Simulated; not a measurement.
# InGaN2: a trial structure relaxed, part 3 of 3

Where does this trial cell of InGaN2 go when cell and atoms are let free?

DFT PBE, scalar-relativistic, plane waves, PAW.

### 5 Relaxing again on a mesh for the new cell

The input, input.yaml:

```yaml
crystal:
  lattice:
    - [4.050219186, 0.0, 0.0]
    - [0.0, 4.050219186, 0.0]
    - [0.0, 0.0, 2.8963569863]
  atoms:
    - { symbol: In, position: [0.0, 0.0, 0.0] }
    - { symbol: Ga, position: [0.5, 0.5, 0.0] }
    - { symbol: "N", position: [0.0, 0.5, 0.5] }
    - { symbol: "N", position: [0.5, 0.0, 0.5] }
basis:
  ecutwfc: 420
kpoints:
  mp_grid: { grid: [12, 12, 16] }
hamiltonian:
  xc: pbe
scf:
  occupations: { method: gaussian, width: 0.1 }
output:
  forces: true
  stress: true
  eigenvalues: true
  write_density: true
  write_potential: true
  elf: true
  volumetric_format: npy
relax:
  adjacent_minimum: "off"
  f_tol: 0.01
  max_steps: 80
  cell: { stress_tol: 0.05 }
```

Started as:

```
$ dft run input.yaml --threads 1 --pin off --max-ram 2560MiB --backend cpu --events-out ev --progress --plain --runs-dir out
```

Standard output:

```text
Warning: RAYON_NUM_THREADS=1 ignored (pool sized by the plan → 1); use --threads N
Engine: dft, x86_64-unknown-linux-gnu
Pseudopotentials: kind: paw
Pseudopotential: In, paw, valence charge 13, recommended cutoff 420 eV (normal), In.paw
Pseudopotential: Ga, paw, valence charge 13, recommended cutoff 420 eV (normal), Ga.paw
Pseudopotential: N, paw, valence charge 5, recommended cutoff 420 eV (normal), N.paw
Functional definition: PBE
  parameter kappa = 0.804
  parameter beta = 0.06672455060314922
  exchange = pbe_x(kappa = kappa, mu = beta*pi^2/3)
  correlation = pbe_c(beta = beta)
Crystal: 4 atoms, lattice volume = 47.513 Å³
Basis set: ecut = 420 eV, 929 PW (Γ), exchange–correlation on 60×60×40 points (8 copies of the dense FFT grid, shifted against one another)
Bands: 22, of which v1, the nominal top of the filled ones, is band 18 counted from 1 (17 counted from 0)
Symmetry: 16 space group operations
Space group: P4/mmm (ITA 123), of the structure as read, at distance tolerance 3.6e-5 Å
k-points: 252 of 2304
Non-local potential: In, projectors of the file, l = 0: 2, l = 1: 2, l = 2: 2, l = 3: 2
Non-local potential: Ga, projectors of the file, l = 0: 2, l = 1: 2, l = 2: 3, l = 3: 1
Non-local potential: N, projectors of the file, l = 0: 2, l = 1: 2, l = 2: 1
PAW form: soft (Blöchl's): semilocal exchange-correlation on the pseudo side does not see the compensation charge
PAW one-centre angular grid: In, 590 points (default); XC on 64 Gauss nodes
PAW one-centre angular grid: Ga, 590 points (default); XC on 64 Gauss nodes
PAW one-centre angular grid: N, 110 points (default); XC on 64 Gauss nodes
Initial density: superposition of atomic densities (neutral atoms: chi_scale 0, normalization atom), corrected by the library's trained network
Initial wavefunctions: pseudopotential atomic-orbital guess
Functional: x = pbe(κ = 0.804, μ = 0.2195149727645171), c = pbe(β = 0.06672455060314922)
SCF iter   1: F=—  HF=-10143.881330 eV  |F-HF|=—  |Δ(HF+E_count)|=         —  Δρ=4.38e-3  dr2=3.63e-3  ethr=1.77e-3  ⟨swp⟩=5.2  Hψ=23309  notcnv=0
preconditioner: auto → Kerker (q_TF=auto, 2.605 Å⁻¹)  [metal: Δε(μ)=0.005 eV  Ē_g=14.317 eV  σ=0.100 eV  W_gap=0.03  n_scr=10 (ndim 8)  ℏωp=32.3 eV  f_vac=0.000  D(μ)=2.94/eV (n_scr^D=30)]
SCF iter   2: F=—  HF=-10143.879432 eV  |F-HF|=—  |Δ(HF+E_count)|=   1.90e-3  Δρ=2.38e-3  dr2=1.26e-3  ethr=1.01e-5  ⟨swp⟩=2.1  Hψ=9879  notcnv=0
SCF iter   3: F=—  HF=-10143.879323 eV  |F-HF|=—  |Δ(HF+E_count)|=   1.09e-4  Δρ=4.89e-4  dr2=1.24e-4  ethr=3.50e-6  ⟨swp⟩=3.0  Hψ=10705  notcnv=0
SCF iter   4: F=—  HF=-10143.879258 eV  |F-HF|=—  |Δ(HF+E_count)|=   6.44e-5  Δρ=2.88e-4  dr2=2.80e-5  ethr=3.45e-7  ⟨swp⟩=2.0  Hψ=8881  notcnv=0
SCF iter   5: F=—  HF=-10143.879289 eV  |F-HF|=—  |Δ(HF+E_count)|=   3.03e-5  Δρ=7.83e-5  dr2=3.21e-6  ethr=7.79e-8  ⟨swp⟩=2.3  Hψ=9819  notcnv=0
SCF iter   6: F=—  HF=-10143.879287 eV  |F-HF|=—  |Δ(HF+E_count)|=   1.15e-6  Δρ=2.87e-5  dr2=3.66e-7  ethr=8.92e-9  ⟨swp⟩=2.2  Hψ=9418  notcnv=0
SCF iter   7: F=-10143.879287 eV  HF=-10143.879287 eV  |F-HF|=1.54e-8  |Δ(HF+E_count)|=   4.34e-8  Δρ=8.08e-6  dr2=1.88e-8  ethr=2.78e-10  ⟨swp⟩=8.4  Hψ=36809  notcnv=0
SCF 1 converged in 7 iterations: F = -10143.879287 eV  dr2 = 1.88e-8
  Residual-converged pass: ⟨swp⟩=1.0  Hψ=6552  notcnv=0  max |occ|·‖R‖ = 7.1e-9 eV (tolerance 1.0e-8 eV)  dr2=1.88e-8  dr2_onsite=1.36e-8  max |Δocc| = 1.5e-9
relax step   1: F+E_penalty+E_count = -10143.87928730 eV  Δ(F+E_penalty+E_count) = +0.000e0 eV  max|allowed force component| = 3.353e-29 eV/Å  Δτ_max = 0.0000 Å  P = +0.088 GPa  Ω = 47.513 Å³  (7 SCF iters, dr2 threshold 1.00e-7 eV, accepted)
Crystal: 4 atoms, lattice volume = 47.548 Å³
Initial density: handed on by an earlier stage of this run
Initial wavefunctions: those handed on with the density
iter 1 solved again at ethr=2.64e-7 eV; its pass at ethr=3.10e-3 eV (dr2=9.50e-5 eV) is discarded
SCF iter   1: F=—  HF=-10143.879251 eV  |F-HF|=—  |Δ(HF+E_count)|=         —  Δρ=7.00e-4  dr2=8.91e-5  ethr=2.64e-7  ⟨swp⟩=2.0  Hψ=28705  notcnv=0
preconditioner: auto → Kerker (q_TF=auto, 2.605 Å⁻¹)  [metal: Δε(μ)=0.002 eV  Ē_g=14.317 eV  σ=0.100 eV  W_gap=0.01  n_scr=10 (ndim 8)  ℏωp=32.3 eV  f_vac=0.000  D(μ)=2.98/eV (n_scr^D=30)]
SCF iter   2: F=—  HF=-10143.879270 eV  |F-HF|=—  |Δ(HF+E_count)|=   1.87e-5  Δρ=3.01e-4  dr2=2.07e-5  ethr=2.48e-7  ⟨swp⟩=1.0  Hψ=5544  notcnv=0
SCF iter   3: F=—  HF=-10143.879264 eV  |F-HF|=—  |Δ(HF+E_count)|=   5.84e-6  Δρ=4.17e-5  dr2=6.64e-7  ethr=5.76e-8  ⟨swp⟩=1.6  Hψ=5920  notcnv=0
SCF iter   4: F=—  HF=-10143.879264 eV  |F-HF|=—  |Δ(HF+E_count)|=   8.06e-8  Δρ=1.88e-5  dr2=1.15e-7  ethr=1.85e-9  ⟨swp⟩=2.0  Hψ=9627  notcnv=0
iter 5 did not close the SCF: its close was put off for the readings that it lacked (scf_convergence_deferred on its scf_iter line)
SCF iter   5: F=-10143.879264 eV  HF=-10143.879264 eV  |F-HF|=6.97e-9  |Δ(HF+E_count)|=   1.62e-7  Δρ=6.79e-6  dr2=9.38e-9  ethr=3.20e-10  ⟨swp⟩=2.0  Hψ=9446  notcnv=0
SCF iter   6: F=-10143.879264 eV  HF=-10143.879264 eV  |F-HF|=3.46e-11  |Δ(HF+E_count)|=   7.91e-9  Δρ=1.91e-6  dr2=1.38e-9  ethr=2.61e-11  ⟨swp⟩=4.8  Hψ=30674  notcnv=0
SCF 2 converged in 6 iterations: F = -10143.879264 eV  dr2 = 1.38e-9
relax step   2: F+E_penalty+E_count = -10143.87926395 eV  Δ(F+E_penalty+E_count) = +2.335e-5 eV  max|allowed force component| = 7.691e-30 eV/Å  Δτ_max = 0.0000 Å  P = -0.016 GPa  Ω = 47.548 Å³  energy of the carried Pulay correction = -8.524e-5 eV  (6 SCF iters, dr2 threshold 9.72e-8 eV, accepted)
Crystal: 4 atoms, lattice volume = 47.543 Å³
iter 1 solved again at ethr=1.86e-8 eV; its pass at ethr=3.10e-3 eV (dr2=6.68e-6 eV) is discarded
SCF iter   1: F=—  HF=-10143.879253 eV  |F-HF|=—  |Δ(HF+E_count)|=         —  Δρ=1.91e-4  dr2=6.25e-6  ethr=1.86e-8  ⟨swp⟩=2.0  Hψ=28696  notcnv=0
preconditioner: auto → Kerker (q_TF=auto, 2.605 Å⁻¹)  [metal: Δε(μ)=0.005 eV  Ē_g=14.316 eV  σ=0.100 eV  W_gap=0.03  n_scr=10 (ndim 8)  ℏωp=32.3 eV  f_vac=0.000  D(μ)=2.98/eV (n_scr^D=30)]
SCF iter   2: F=—  HF=-10143.879287 eV  |F-HF|=—  |Δ(HF+E_count)|=   3.37e-5  Δρ=8.35e-5  dr2=1.49e-6  ethr=1.74e-8  ⟨swp⟩=1.0  Hψ=5544  notcnv=0
SCF iter   3: F=—  HF=-10143.879286 eV  |F-HF|=—  |Δ(HF+E_count)|=   4.20e-7  Δρ=1.15e-5  dr2=4.29e-8  ethr=4.13e-9  ⟨swp⟩=1.3  Hψ=6185  notcnv=0
iter 4 did not close the SCF: its close was put off for the readings that it lacked (scf_convergence_deferred on its scf_iter line)
SCF iter   4: F=-10143.879286 eV  HF=-10143.879286 eV  |F-HF|=4.48e-9  |Δ(HF+E_count)|=   1.21e-8  Δρ=2.84e-6  dr2=2.38e-9  ethr=1.19e-10  ⟨swp⟩=2.1  Hψ=9408  notcnv=0
iter 5 did not close the SCF: its close was put off for the readings that it lacked (scf_convergence_deferred on its scf_iter line)
SCF iter   5: F=-10143.879286 eV  HF=-10143.879286 eV  |F-HF|=5.49e-10  |Δ(HF+E_count)|=   1.51e-9  Δρ=1.46e-6  dr2=5.03e-10  ethr=6.62e-12  ⟨swp⟩=2.0  Hψ=9741  notcnv=0
SCF iter   6: F=-10143.879286 eV  HF=-10143.879286 eV  |F-HF|=1.82e-12  |Δ(HF+E_count)|=  8.37e-11  Δρ=5.24e-7  dr2=8.65e-11  ethr=1.40e-12  ⟨swp⟩=4.3  Hψ=27692  notcnv=0
SCF 3 converged in 6 iterations: F = -10143.879286 eV  dr2 = 8.65e-11
relax step   3: F+E_penalty+E_count = -10143.87928626 eV  Δ(F+E_penalty+E_count) = -2.230e-5 eV  max|allowed force component| = 2.662e-30 eV/Å  Δτ_max = 0.0000 Å  P = +0.000 GPa  Ω = 47.543 Å³  energy of the carried Pulay correction = -7.282e-5 eV  (6 SCF iters, dr2 threshold 1.16e-8 eV, accepted)
Initial wavefunctions: pseudopotential atomic-orbital guess (no wavefunctions were taken with the density)
iter 1 solved again at ethr=1.63e-8 eV; its pass at ethr=3.10e-3 eV (dr2=5.87e-6 eV) is discarded
SCF iter   1: F=—  HF=-10143.879322 eV  |F-HF|=—  |Δ(HF+E_count)|=         —  Δρ=7.09e-6  dr2=2.53e-9  ethr=1.63e-8  ⟨swp⟩=3.6  Hψ=39185  notcnv=0
preconditioner: auto → Kerker (q_TF=auto, 2.605 Å⁻¹)  [metal: Δε(μ)=0.006 eV  Ē_g=14.316 eV  σ=0.100 eV  W_gap=0.03  n_scr=10 (ndim 8)  ℏωp=32.3 eV  f_vac=0.000  D(μ)=2.98/eV (n_scr^D=30)]
SCF iter   2: F=—  HF=-10143.879357 eV  |F-HF|=—  |Δ(HF+E_count)|=   3.53e-5  Δρ=3.69e-6  dr2=7.34e-10  ethr=7.03e-12  ⟨swp⟩=2.8  Hψ=10909  notcnv=0
SCF iter   3: F=—  HF=-10143.879357 eV  |F-HF|=—  |Δ(HF+E_count)|=   4.07e-9  Δρ=9.08e-7  dr2=6.85e-11  ethr=2.04e-12  ⟨swp⟩=2.0  Hψ=10101  notcnv=0
iter 4 did not close the SCF: its close was put off for the readings that it lacked (scf_convergence_deferred on its scf_iter line)
SCF iter   4: F=-10143.879357 eV  HF=-10143.879357 eV  |F-HF|=1.82e-12  |Δ(HF+E_count)|=  2.15e-10  Δρ=3.33e-7  dr2=2.30e-11  ethr=1.00e-12  ⟨swp⟩=2.6  Hψ=9415  notcnv=0
iter 5 did not close the SCF: its close was put off for the readings that it lacked (scf_convergence_deferred on its scf_iter line)
SCF iter   5: F=-10143.879357 eV  HF=-10143.879357 eV  |F-HF|=3.64e-12  |Δ(HF+E_count)|=  3.64e-12  Δρ=1.47e-7  dr2=4.48e-12  ethr=1.00e-12  ⟨swp⟩=1.0  Hψ=5544  notcnv=0
iter 6 did not close the SCF: its close was put off for the readings that it lacked (scf_convergence_deferred on its scf_iter line)
SCF iter   6: F=-10143.879357 eV  HF=-10143.879357 eV  |F-HF|=0.00e0  |Δ(HF+E_count)|=    0.00e0  Δρ=2.95e-8  dr2=2.60e-13  ethr=1.00e-12  ⟨swp⟩=1.0  Hψ=5544  notcnv=0
iter 7 did not close the SCF: its close was put off for the readings that it lacked (scf_convergence_deferred on its scf_iter line)
SCF iter   7: F=-10143.879357 eV  HF=-10143.879357 eV  |F-HF|=1.82e-12  |Δ(HF+E_count)|=  3.64e-12  Δρ=4.97e-9  dr2=1.17e-14  ethr=1.00e-12  ⟨swp⟩=1.0  Hψ=5544  notcnv=0
SCF iter   8: F=-10143.879357 eV  HF=-10143.879357 eV  |F-HF|=3.64e-12  |Δ(HF+E_count)|=    0.00e0  Δρ=2.20e-9  dr2=1.57e-15  ethr=1.00e-12  ⟨swp⟩=2.9  Hψ=17155  notcnv=0
SCF 4 converged in 8 iterations: F = -10143.879357 eV  dr2 = 1.57e-15
relax step   4: F+E_penalty+E_count = -10143.87935712 eV  Δ(F+E_penalty+E_count) = -7.086e-5 eV  max|allowed force component| = 2.354e-30 eV/Å  Δτ_max = 0.0000 Å  P = +0.002 GPa  Ω = 47.543 Å³  stress off target by 5.06e-3 GPa  SCF on the basis re-selected at this cell (its energy is not comparable with the rows above)  (8 SCF iters)
basis re-selected at this cell: Δ(F+E_penalty+E_count) = -7.086e-5 eV, ΔP = +0.002 GPa vs the last step (what re-selecting the basis moved, of the pressure what is left beyond the Pulay correction that the steps carried, after the strain that the cell walked since its last selection, with what the two solves' SCF thresholds leave and, on support functions, any second-order correction that the steps lacked; it is no measure of the basis error at this ecutwfc). This SCF's stress stands 5.06e-3 GPa from its target on what of the cell is left free (relax.cell.stress_tol is 5.00e-2 GPa) and its largest allowed force component is 2.35e-30 eV/Å (relax.f_tol is 1.00e-2 eV/Å): within both
SCF converged after 8 iterations
Free energy (F): -10143.879357 eV
Harris-Foulkes:  -10143.879357 eV  (|F-HF|=3.64e-12)
Internal energy: -10143.864475 eV  (E = F + TS)
E sigma→0 (E₀):  -10143.871916 eV
Entropy (-TS):   -0.014882 eV (-3.721 meV/atom)
Fermi energy:    12.393852 eV
--- Per-component energies (eV) ---
  E_band       = 58.126545
  E_kinetic    = 610.978293
  E_local      = -2748.541024  (includes V_loc(G=0)·N_el)
  E_nonlocal   = 889.875788
  E_hartree    = 1186.292023
  E_xc         = -400.986754
  E_vxc        = -305.728903  (∫ρ·V_xc dr)
  E_paw        = -6402.816681  (= ΣΔE_a)
  E_vpaw       = -761.041713  (= ΣTr[D̂ρ^β])
  E_aug_tail   = 0.000057  (compensation charges beyond the density's cutoff)
  E_ewald      = -3278.666178
  E_smearing   = -0.014882  (= −TS)
  E_closure    = 0.000000  (closes the sum)
  Σ components = -10143.879357   (vs F -10143.879357, Δ=0.00e0)
--- Forces (eV/Å), atoms counted from 1 ---
  atom   1  In     0.00000000    -0.00000000     0.00000000
  atom   2  Ga     0.00000000    -0.00000000     0.00000000
  atom   3  N      0.00000000    -0.00000000     0.00000000
  atom   4  N      0.00000000     0.00000000     0.00000000
  max |Σ_I F_I| component: 4.83e-30 eV/Å
--- Stress (GPa, compression-positive) ---
        0.005059       0.000000       0.000000
        0.000000       0.005059       0.000000
        0.000000       0.000000      -0.003687
  P = ⅓ Tr σ = 0.0021 GPa (0.021 kbar)
--- Band table (eV; the first three rows and the last of 252) ---
  k-point 0: bands = ["-3.5822", "-3.2286", "-2.8033", "-2.7830", "-2.5267", "-2.4766", "-2.4766", "-2.1751", "-1.8544", "-1.8294", "-1.8294", "0.9167", "7.0039", "7.0039", "9.5490", "10.9410", "11.1220", "11.2553", "11.2553", "12.6021", "19.7204", "19.7204"]
  k-point 1: bands = ["-3.5303", "-3.2087", "-2.8018", "-2.7687", "-2.5005", "-2.4836", "-2.4836", "-2.1719", "-1.8534", "-1.8493", "-1.8493", "0.9075", "7.0824", "7.0824", "9.2441", "10.6241", "11.2975", "11.2975", "11.6995", "12.4820", "19.5020", "19.5020"]
  k-point 2: bands = ["-3.3783", "-3.1517", "-2.7975", "-2.7300", "-2.5038", "-2.5038", "-2.4222", "-2.1620", "-1.9047", "-1.9047", "-1.8503", "0.8802", "7.3126", "7.3126", "8.4558", "10.6467", "11.4198", "11.4198", "12.1558", "12.3584", "18.8997", "18.8997"]
  k-point 251: bands = ["-3.2502", "-3.2502", "-2.6563", "-2.5540", "-2.5237", "-2.3320", "-2.3320", "-1.9842", "-1.9419", "-1.6157", "0.8738", "0.8738", "6.9117", "6.9702", "6.9702", "7.0249", "9.6041", "11.0796", "12.5111", "12.8291", "19.6992", "19.7457"]
--- Relaxed structure (3 steps of the walk, 3 accepted, 1 SCFs on fresh bases) ---
  F+E_penalty+E_count = -10143.87935712 eV   max|allowed force component| = 2.354e-30 eV/Å   (the final SCF, on the basis selected at the relaxed cell)
  cell:  # Å, volume = 47.5427 Å³
    - [4.053734993326606, -1.0768436112198516e-34, 0.0]
    - [-1.0768436112198516e-34, 4.053734993326606, 0.0]
    - [0.0, 0.0, 2.89316397450487]
  atoms:
    - { symbol: In, position: [-2.524999359912148e-37, 1.7232395056871702e-38, 0.0] }
    - { symbol: Ga, position: [0.5, 0.5, 0.0] }
    - { symbol: N, position: [-3.5698266812550754e-37, 0.5, 0.5] }
    - { symbol: N, position: [0.5, 4.045077997560592e-38, 0.5] }
```

Wall time 2.3 min (1 thread of Intel Xeon at 2.50GHz (Skylake/Cascade Lake), shared host); peak memory 0.55 GiB.

Step by step:

```
step  energy from step 1 (eV/cell)  largest force component (eV/Å)  pressure (GPa)  volume (Å³)
   1                        0.0000                          0.0000            0.09        47.51
   2                        0.0000                          0.0000           -0.02        47.55
   3                        0.0000                          0.0000            0.00        47.54
   4                       -0.0001                          0.0000            0.00        47.54
```

Step 1 is the start. Step 4 repeats the geometry before it on a plane-wave basis chosen anew for that cell, so its energy need not be comparable with the rows above.

|  | before | after | change |
| --- | --- | --- | --- |
| a (Å) | 4.050 | 4.054 | +0.1 % |
| b (Å) | 4.050 | 4.054 | +0.1 % |
| c (Å) | 2.896 | 2.893 | -0.1 % |
| volume (Å³/atom) | 11.88 | 11.89 | +0.1 % |
| shortest distance (Å) | 2.490 | 2.490 | 0.0 % |
| space group (0.01 Å) | P4/mmm | P4/mmm | same |

The run keeps the 16 symmetry operations of the start, so it could not have lowered the symmetry.

Density in a lattice plane of the grid's cell (edges 4.05 and 2.89 Å, at 0.000 of the third edge), which holds In and N.

Values in e/Å³, 8 rows by 12 columns:
```
 7.76  5.00  1.59  0.38  0.22  0.24  0.26  0.24  0.22  0.38  1.59  5.00
 1.97  1.33  0.55  0.31  0.42  0.75  0.97  0.75  0.42  0.31  0.55  1.33
 0.38  0.31  0.25  0.35  0.85  2.21  2.92  2.21  0.85  0.35  0.25  0.31
 0.20  0.19  0.20  0.39  1.15  3.10  3.59  3.10  1.15  0.39  0.20  0.19
 0.38  0.31  0.25  0.35  0.85  2.21  2.92  2.21  0.85  0.35  0.25  0.31
 1.97  1.33  0.55  0.31  0.42  0.75  0.97  0.75  0.42  0.31  0.55  1.33
 7.76  5.00  1.59  0.38  0.22  0.24  0.26  0.24  0.22  0.38  1.59  5.00
13.19  8.27  2.52  0.47  0.18  0.15  0.16  0.15  0.18  0.47  2.52  8.27
```
Columns run along the first of these edges and rows up along the second, over one cell in 12 and 8 even steps from the bottom left corner. Atoms in the plane (fractional): In at (1.00, 0.00), N at (0.50, 0.50).

ELF in the same plane.

Ten even steps from ' ' (0.00) to '@' (0.83):
```
      ..::::::......................::::::..    
    ....::::....::--==========--::....::::....  
....::::::::::--++**##%%%%%%##**++--::::::::::..
::::::::::::--++##@@@@@@@@@@@@@@##++--::::::::::
::::::....::==##@@@@@@%%%%%%@@@@@@##==::....::::
........::--**%%@@@@##++==++##@@@@%%**--::......
......::::==**@@@@@@**--..--**@@@@@@**==::::....
........::--**%%@@@@##++==++##@@@@%%**--::......
::::::....::==##@@@@@@%%%%%%@@@@@@##==::....::::
::::::::::::--++##@@@@@@@@@@@@@@##++--::::::::::
....::::::::::--++**##%%%%%%##**++--::::::::::..
    ....::::....::--==========--::....::::....  
      ..::::::......................::::::..    
        ::::::........      ........::::::      
```
Columns run along the first of these edges and rows up along the second, over one cell in 24 and 14 even steps from the bottom left corner. Atoms in the plane (fractional): In at (1.00, 0.00), N at (0.50, 0.50).

Both are smooth fields of the valence electrons: close to the nuclei they are not physical.

Outside the cores ELF peaks at 0.83 in the shell around N, 0.7 Å from N.

### 6 Results

The summary covers parts 1 to 3. Changes of volume or cell count from the first structure of part 1.

```
                                                              quantity                                                                      value
                                symmetry at the end (tolerance 0.05 Å)                                               space group P4/mmm (No. 123)
                                                     conventional cell  a = 4.054 Å, b = 4.054 Å, c = 2.893 Å, α = 90.00°, β = 90.00°, γ = 90.00°
                                                                volume                                                              11.89 Å³/atom
energy over the elements (uncorrected; H, N, O, F and Cl as molecules)                                                              +1.25 eV/atom
                                                       gap on the mesh                                                               none (metal)
```

What this shows: The space group P4/mmm (No. 123) is kept, and the volume per atom shrinks by 9.1 % from the first guess. With a positive formation energy it can't be a ground state. No finished test with a distortion of lower symmetry is shown, so the end may be a saddle point. Some metallic runs here have no spin polarisation while others do; where cell and settings agree, the difference is what magnetism gains. Other magnetic orders were not searched.
